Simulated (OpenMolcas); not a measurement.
**A workflow on SnSiH4ClF (SMILES [F][SnH]([SiH3])[Cl])**

We compute the energy (HF/ANO-R0), then the energy (CASSCF(2,2)/ANO-R1), then an energy scan (CASPT2(2,2)/ANO-R1), then an energy scan (SC-NEVPT2(2,2)/ANO-R1), then the energy along one coordinate (MC-PDFT[tPBE](2,2)/ANO-R1) of SnSiH4ClF. 

Program for the calculation: OpenMolcas 26.06.

### Step 1. The structure to begin with

SnSiH4ClF: 8 atoms, total charge 0, spin state singlet. As SMILES, `[F][SnH]([SiH3])[Cl]`. The shape is that of a PBE0-D4/def2-TZVP optimisation.

Bond lengths: F1–Sn2 1.922 Å, Sn2–Si3 2.562 Å, Sn2–Cl4 2.326 Å, Sn2–H5 1.703 Å, Si3–H6 1.483 Å, Si3–H7 1.483 Å, Si3–H8 1.481 Å. Some angles: F1–Sn2–Si3 106.4°, F1–Sn2–Cl4 104.0°, Si3–Sn2–Cl4 108.4°, F1–Sn2–H5 104.3°, Si3–Sn2–H5 125.0°, Cl4–Sn2–H5 106.7°, Sn2–Si3–H6 108.7°, Sn2–Si3–H7 107.9°, Sn2–Si3–H8 107.4°, H6–Si3–H7 110.5°.

### Step 2. The energy at HF/ANO-R0 (sfX2C) (run 1)

mol.xyz

```xyz
8

F     -2.164400     1.207300     0.065000
Sn    -0.491100     0.743900    -0.760400
Si     0.772400    -0.710700     0.928600
Cl    -1.103700    -0.588800    -2.566200
H      0.081000     2.212200    -1.406000
H      1.077500     0.107800     2.127500
H      2.025400    -1.174900     0.284900
H     -0.104900    -1.854000     1.270900
```

step1.input

```
&GATEWAY
 COORD = mol.xyz
 BASIS = ANO-R0
 GROUP = NoSym

&SEWARD

&SCF
 PRORBITALS = 0

&LOCALISATION
 OCCUPIED
 FREEZE
 PIPEK-MEZEY

&LOCALISATION
 FILEORB = $Project.LocOrb
 VIRTUAL
 PIPEK-MEZEY
```

Command:

```console
export MOLCAS_MEM=1860
pymolcas step1.input > step1.log
```

Output, shortened:

```text
--- Start Module: gateway ---
[...]
--- Stop Module: gateway /rc=_RC_ALL_IS_WELL_ ---
[...]
      Basis functions           54
[...]
       Convergence after  12 Iterations
[...]
::    Total SCF energy                              -7025.5971854402
[...]
      Total spin, S                                     0.0000000000
[...]
      Total electronic charge=   94.000000
      Total            charge=   -0.000000
[...]
      Dipole Moment (debye):
      Origin of the operator (angstrom)=   -0.5532    0.3446   -0.7354
                   X=  2.9232E-02               Y=  3.5735E-01               Z=  4.7693E-01           Total=  5.9667E-01
      Quadrupole Moment (debye*angstrom):
[...]
--- Start Module: localisation ---
[...]
--- Stop Module: localisation /rc=_RC_ALL_IS_WELL_ ---
--- Start Module: localisation ---
[...]
--- Stop Module: localisation /rc=_RC_ALL_IS_WELL_ ---
[...]
```

Run time: 6.3 s. Hardware: 1 thread of Arm Neoverse V2, shared host; peak memory 0.41 GiB.

### Step 3. A single-point energy at CASSCF(2,2)/ANO-R1 (sfX2C, RICD fitting) (run 2)

mol.xyz is that of step 2.

step2.input

```
&gateway
coord=mol.xyz
basis=ANO-R0
group=NoSym
&seward
&rasscf
fileorb=$CurrDir/step1.LocOrb
alter=2
1 44 47
1 48 54
spin=1
nactel=2 0 0
inactive=46
ras2=2
orblisting=Nothing
>>> COPY $Project.RunFile RUNFIL1
>>> COPY $Project.RasOrb INPORB
&gateway
coord=mol.xyz
basis=ANO-R1
group=NoSym
ricd
&seward
>>> COPY $Project.RunFile RUNFIL2
&expbas
&rasscf
fileorb=$Project.ExpOrb
spin=1
nactel=2 0 0
inactive=46
ras2=2
orblisting=Nothing
```

Command:

```console
export MOLCAS_MEM=1860
pymolcas step2.input > step2.log
```

Output, shortened:

```text
--- Start Module: gateway ---
[...]
      Basis functions           54
[...]
      Number of active orbitals                  2
[...]
      Spin quantum number                      0.0
[...]
      Active orbitals                            2
[...]
      Number of CSFs                             3
[...]
      Number of root(s) required                 1
[...]
      Convergence after 13 iterations
[...]
      printout of CI-coefficients larger than  0.05 for root  1
      energy=   -7025.604538
      conf/sym  11     Coeff  Weight
             1  20   0.99432 0.98867
             3  02  -0.10647 0.01133
      Natural orbitals and occupation numbers for root  1
      sym 1:   1.977330   0.022670
      ************************************************************************************************************************
      *                                                    Final results                                                     *
[...]
::    RASSCF root number  1 Total energy:  -7025.60453781
[...]
      Basis functions          113
[...]
      Convergence after 15 iterations
[...]
::    RASSCF root number  1 Total energy:  -7026.26050371
[...]
      Total electronic charge=   94.000000
      Total            charge=   -0.000000
[...]
```

Wall time 27 s (1 thread of Arm Neoverse V2, shared host); peak memory 0.41 GiB.

### Step 4. The energy along one coordinate at CASPT2(2,2)/ANO-R1 (sfX2C, RICD fitting, ipea shift 0.25 Eh, pt2 variant SS) (run 3)

step3.input

```
>>> COPY $CurrDir/step2.RasOrb $Project.RasOrb
>>> ForEach K in (1, 2, 3, 4, 5, 6, 7, 8, 9)

&GATEWAY
 Coord = $CurrDir/point$K.xyz
 Basis = ANO-R1
 Group = NoSym
 RICD

&SEWARD

&RASSCF
 FileOrb = $Project.RasOrb
 Spin = 1
 Nactel = 2 0 0
 Inactive = 46
 Ras2 = 2
 OrbListing = Nothing

&CASPT2
 Imaginary = 0.2
 Frozen = 29
>>> EndDo
```

Command:

```console
export MOLCAS_MEM=1860
pymolcas step3.input > step3.log
```

Output:

```text
--- Start Module: gateway ---

                                              &GATEWAY

                       available to each process: 1.9 GB of memory, 1 thread

++    Symmetry information:
      ---------------------

                    Character Table for C1

                             E
                    a        1  x, y, xy, Rz, z, xz, Ry, yz, Rx, I
--

++    Basis set information:
      ----------------------

      Basis set label: F.ANO-R...3S2P1D.

      Electronic valence basis set:
      ------------------
      Associated Effective Charge   9.000000 au
      Associated Actual Charge      9.000000 au
      Nuclear Model: Finite nucleus - Gaussian distribution
        Gaussian exponent, Xi/bohr**(-2):  5.35469E+08

      Shell  nPrim  nBasis  Cartesian Spherical Contaminant
         s      13       3        X
         p       8       2        X
         d       4       1                 X

      Basis set label: SN.ANO-R...6S5P3D1F.

      Electronic valence basis set:
      ------------------
      Associated Effective Charge  50.000000 au
      Associated Actual Charge     50.000000 au
      Nuclear Model: Finite nucleus - Gaussian distribution
        Gaussian exponent, Xi/bohr**(-2):  1.90677E+08

      Shell  nPrim  nBasis  Cartesian Spherical Contaminant
         s      23       6        X
         p      18       5        X
         d      12       3                 X
         f       6       1                 X

      Basis set label: SI.ANO-R...4S3P1D.

      Electronic valence basis set:
      ------------------
      Associated Effective Charge  14.000000 au
      Associated Actual Charge     14.000000 au
      Nuclear Model: Finite nucleus - Gaussian distribution
        Gaussian exponent, Xi/bohr**(-2):  4.34677E+08

      Shell  nPrim  nBasis  Cartesian Spherical Contaminant
         s      16       4        X
         p      11       3        X
         d       7       1                 X

      Basis set label: CL.ANO-R...4S3P1D.

      Electronic valence basis set:
      ------------------
      Associated Effective Charge  17.000000 au
      Associated Actual Charge     17.000000 au
      Nuclear Model: Finite nucleus - Gaussian distribution
        Gaussian exponent, Xi/bohr**(-2):  3.84638E+08

      Shell  nPrim  nBasis  Cartesian Spherical Contaminant
         s      17       4        X
         p      11       3        X
         d       7       1                 X

      Basis set label: H.ANO-R...2S1P.

      Electronic valence basis set:
      ------------------
      Associated Effective Charge   1.000000 au
      Associated Actual Charge      1.000000 au
      Nuclear Model: Finite nucleus - Gaussian distribution
        Gaussian exponent, Xi/bohr**(-2):  2.12482E+09

      Shell  nPrim  nBasis  Cartesian Spherical Contaminant
         s       7       2        X
         p       4       1        X
--

++    Molecular structure info:
      -------------------------

                    ************************************************
                    **** Cartesian Coordinates / bohr, angstrom ****
                    ************************************************

     Center  Label                x              y              z                     x              y              z
        1      F1              -3.851351       2.006581       0.442014             -2.038047       1.061837       0.233904
        2      SN2             -0.689272       1.130882      -1.117765             -0.364747       0.598437      -0.591496
        3      SI3              1.459624      -1.343028       1.754800              0.772400      -0.710700       0.928600
[... 4 lines of this table left out ...]
        8      H8              -0.198232      -3.503552       2.401653             -0.104900      -1.854000       1.270900

                    ***************************************
                    *    InterNuclear Distances / bohr    *
                    ***************************************

               1 F1            2 SN2           3 SI3           4 CL4           5 H5            6 H6
    1 F1       0.000000
    2 SN2      3.632975        0.000000
    3 SI3      6.414807        4.357708        0.000000
    4 CL4      6.345168        4.396318        7.101890        0.000000
    5 H5       5.416460        3.218089        6.740702        6.151103        0.000000
    6 H6       7.121667        5.889686        2.803165        9.524903        7.538822        0.000000
    7 H7       8.765803        5.862903        2.802815        7.653933        7.589545        4.605278
    8 H8       6.895435        5.839983        2.799066        7.432809        8.815066        4.621334

               7 H7            8 H8
    7 H7       0.000000
    8 H8       4.617878        0.000000

                    *******************************************
                    *    InterNuclear Distances / angstrom    *
                    *******************************************

               1 F1            2 SN2           3 SI3           4 CL4           5 H5            6 H6
    1 F1       0.000000
    2 SN2      1.922487        0.000000
    3 SI3      3.394570        2.306000        0.000000
    4 CL4      3.357718        2.326431        3.758158        0.000000
    5 H5       2.866267        1.702939        3.567026        3.255024        0.000000
    6 H6       3.768624        3.116687        1.483371        5.040362        3.989373        0.000000
    7 H7       4.638663        3.102515        1.483186        4.050287        4.016214        2.437008
    8 H8       3.648907        3.090386        1.481202        3.933273        4.664732        2.445505

[... 151 lines left out ...]
      Convergence after 14 iterations
[... 12 lines left out ...]
      conf/sym  11     Coeff  Weight
[... 14 lines left out ...]
      RASSCF energy for state  1                  -7026.23840440
[... 42 lines left out ...]
      Dipole Moment (debye):
[... 135 lines left out ...]
      Imaginary shift                            0.20
[... 50 lines left out ...]
      Total energy:           -7027.0827841105
[... 310 lines left out ...]
                                         RASSCF iterations: Energy and convergence statistics
[... 22 lines left out ...]
      energy=   -7026.260499
[... 11 lines left out ...]
++    Final optimization conditions:
[... 17 lines left out ...]
      Von Neumann Entropy (Root   1) =  0.07714
[... 122 lines left out ...]
 ###    WARNING: User changed nr of frozen orbitals.                         ###
[... 88 lines left out ...]
      Reference energy:       -7026.2604987671
[... 247 lines left out ...]
      Nuclear repulsion energy =  589.23756662
[... 90 lines left out ...]
      printout of CI-coefficients larger than  0.05 for root  1
[... 9 lines left out ...]
      *                                                    Final results                                                     *
[... 19 lines left out ...]
::    RASSCF root number  1 Total energy:  -7026.25660375
[... 111 lines left out ...]
      Spin density orbitals for root   1 are written to the SPDORB.1 file
[... 97 lines left out ...]
  FINAL CASPT2 RESULT:
[... 31 lines left out ...]
::    CASPT2 Root  1     Total energy:  -7027.08956116
[... 304 lines left out ...]
      Note: transformation to natural orbitals
[... 8 lines left out ...]
      Natural orbitals and occupation numbers for root  1
[... 20 lines left out ...]
      Final state energy(ies):
[... 113 lines left out ...]
      Natural orbitals for root   1 are written to the RASORB.1 file
[... 72 lines left out ...]
 Compute H0 matrices for state    1
[... 33 lines left out ...]
      Reference weight:           0.81223
[... 319 lines left out ...]
      Convergence after 10 iterations
[... 12 lines left out ...]
      conf/sym  11     Coeff  Weight
[... 14 lines left out ...]
      RASSCF energy for state  1                  -7026.20238540
[... 42 lines left out ...]
      Dipole Moment (debye):
[... 135 lines left out ...]
      Imaginary shift                            0.20
[... 48 lines left out ...]
      Total energy:           -7027.0289119286
[... 310 lines left out ...]
                                         RASSCF iterations: Energy and convergence statistics
[... 22 lines left out ...]
      energy=   -7026.180041
[... 11 lines left out ...]
++    Final optimization conditions:
[... 17 lines left out ...]
      Von Neumann Entropy (Root   1) =  0.79545
[... 122 lines left out ...]
 ###    WARNING: User changed nr of frozen orbitals.                         ###
[... 85 lines left out ...]
      Reference energy:       -7026.1800414854
[... 246 lines left out ...]
      Nuclear repulsion energy =  501.86545222
[... 90 lines left out ...]
      printout of CI-coefficients larger than  0.05 for root  1
[... 9 lines left out ...]
      *                                                    Final results                                                     *
[... 19 lines left out ...]
::    RASSCF root number  1 Total energy:  -7026.17188735
[... 111 lines left out ...]
      Spin density orbitals for root   1 are written to the SPDORB.1 file
[... 95 lines left out ...]
  FINAL CASPT2 RESULT:
[... 30 lines left out ...]
::    CASPT2 Root  1     Total energy:  -7026.99572050
[... 304 lines left out ...]
      Note: transformation to natural orbitals
[... 8 lines left out ...]
      Natural orbitals and occupation numbers for root  1
[... 20 lines left out ...]
      Final state energy(ies):
[... 112 lines left out ...]
      Natural orbitals for root   1 are written to the RASORB.1 file
[... 72 lines left out ...]
 Compute H0 matrices for state    1
[... 31 lines left out ...]
      Reference weight:           0.81325
[... 319 lines left out ...]
      Convergence after  9 iterations
[... 12 lines left out ...]
      conf/sym  11     Coeff  Weight
[... 14 lines left out ...]
      RASSCF energy for state  1                  -7026.16981403
[... 42 lines left out ...]
      Dipole Moment (debye):
[... 61 lines left out ...]
      NBO located      1.000 non-bonded electrons on atom SN2
      NBO located      1.000 non-bonded electrons on atom SN2
      NBO located      0.981 non-bonded electrons on atom SI3
      NBO located      0.999 non-bonded electrons on atom SI3
      NBO located      1.000 non-bonded electrons on atom SI3
      NBO located      1.000 non-bonded electrons on atom SI3
      NBO located      0.991 non-bonded electrons on atom SI3
      NBO located      0.999 non-bonded electrons on atom CL4
      NBO located      1.000 non-bonded electrons on atom CL4
      NBO located      1.000 non-bonded electrons on atom CL4
      NBO located      1.000 non-bonded electrons on atom CL4
      NBO located      1.000 non-bonded electrons on atom CL4
      The remaining   11.787 electrons are to be considered as diffuse
--

--

      Average orbitals are written to the RASORB file
      Natural orbitals for root   1 are written to the RASORB.1 file
      Spin density orbitals for root   1 are written to the SPDORB.1 file

--- Stop Module: rasscf /rc=_RC_ALL_IS_WELL_ ---
--- Module rasscf spent 5 seconds ---

--- Start Module: caspt2 ---

                                              &CASPT2

                       available to each process: 1.9 GB of memory, 1 thread

 ###############################################################################
 ###    WARNING: User changed nr of frozen orbitals.                         ###
 ###############################################################################

++    Wave function specifications:
      -----------------------------

      Number of closed shell electrons          34
      Number of electrons in active shells       2
      Max number of holes in RAS1 space          0
      Max number of electrons in RAS3 space      0
      Number of inactive orbitals               17
      Number of active orbitals                  2
      Number of secondary orbitals              65
      Spin quantum number                      0.0
      State symmetry                             1
      Number of CSFs                             3
      Number of CASSCF root(s) available         1
      CASPT2 state passed to geometry opt.       1
      A file JOBMIX will be created
      This is a CASSCF or RASSCF reference function
--

++    Orbital specifications:
      -----------------------

      Symmetry species                           1
                                                 a
      Frozen orbitals                           29
      Inactive orbitals                         17
      Active orbitals                            2
      Secondary orbitals                        65
      Deleted orbitals                           0
      Number of basis functions                113
--

++    CASPT2 specifications:
      ----------------------

      Type of calculation                        SS-CASPT2
      Fock operator                              state-specific
      IPEA shift                                 0.25
      Real shift                                 0.00
      Imaginary shift                            0.20
      The input orbitals will be transformed to quasi-canonical
--

--------------------------------------------------------------------------------
 Estimated memory requirements:
  POLY3 :                   250070
  RHS:                      934594
  SIGMA :                   906370
  PRPCTL:                        0
 Available workspace:    232484478

++ CASPT2 computation for group   1

********************************************************************************
 Multi-State initialization phase begins for group   1
--------------------------------------------------------------------------------
********************************************************************************
 Compute H0 matrices for state    1
--------------------------------------------------------------------------------
--------------------------------------------------------------------------------
 H0 matrices have been computed.

********************************************************************************
  CASPT2 EQUATION SOLUTION
--------------------------------------------------------------------------------

  Total nr of CASPT2 parameters:
   Before reduction:      810891
   After  reduction:      799167

 Variance of |WF0>:       3.8054230189

 The contributions to the second order correlation energy in atomic units.
-----------------------------------------------------------------------------------------------------------------------------
  IT.      VJTU        VJTI        ATVX        AIVX        VJAI        BVAT        BJAT        BJAI        TOTAL       RNORM
-----------------------------------------------------------------------------------------------------------------------------
   1    -0.000000   -0.000001   -0.000000   -0.005474   -0.019960   -0.000004   -0.047563   -0.746623   -0.819625    0.000695
   2    -0.000000   -0.000001   -0.000000   -0.005502   -0.019965   -0.000004   -0.047572   -0.746634   -0.819679    0.000063
   3    -0.000000   -0.000001   -0.000000   -0.005503   -0.019965   -0.000004   -0.047571   -0.746633   -0.819677    0.000003
-----------------------------------------------------------------------------------------------------------------------------

  FINAL CASPT2 RESULT:

      Reference energy:       -7026.1698140251
      E2 (Non-variational):      -0.8196767277
      Shift correction:          -0.0034471382
      E2 (Variational):          -0.8231238659
      Total energy:           -7026.9929378910
      Residual norm:              0.0000002244
      Reference weight:           0.81336

      Contributions to the CASPT2 correlation energy
      Active & Virtual Only:         -0.0000043197
      One Inactive Excited:          -0.0530735018
      Two Inactive Excited:          -0.7665989061

++ Denominators, etc.
--------------------------------------------------------------------------------------------------------------
 Report on small energy denominators, large coefficients, and large energy contributions.
CASE  SYMM ACTIVE-MIX  NON-ACTIVE INDICES          DENOMINATOR     RHS VALUE       COEFFICIENT     CONTRIBUTION
ATVX     1  Mu1.0001  Se1.049                       0.29440588      0.00000060      0.00005343      0.00000000
AIVX     1  Mu1.0003  In1.037 Se1.059               1.20185976     -0.03961565      0.03251773     -0.00128821
BJATM    1  Mu1.0001  In1.042 Se1.061 Se1.059       1.49017779      0.03855808     -0.02557039     -0.00098594
[... 8 lines of this table left out ...]
BJAIM    1  Se1.069 In1.045 Se1.069 In1.046         2.39514799     -0.12360033      0.05126370     -0.00633621
--

   (Skipping property calculation,
    use PROP keyword to activate)
--

  Total CASPT2 energies:
::    CASPT2 Root  1     Total energy:  -7026.99293789

  A NEW JOBIPH FILE NAMED 'JOBMIX' IS PREPARED.
********************************************************************************
--- Stop Module: caspt2 /rc=_RC_ALL_IS_WELL_ ---
--- Module caspt2 spent 1 second ---

>>> END FOREACH

.##################.
.# Happy landing! #.
.##################.

    Timing: Wall=179.52 User=167.90 System=11.50
```

Wall time 3 min (1 thread of Arm Neoverse V2, shared host); peak memory 0.27 GiB.

The scan, from its lowest point:

```csv
Si3–Sn2 (Å),energy (kJ/mol)
2.306,39.9
2.562,0.0
2.818,22.1
3.203,92.6
3.715,181.4
4.356,244.3
5.124,268.5
6.149,274.6
7.687,275.8
```

(Part 1 of 3 ends here.)
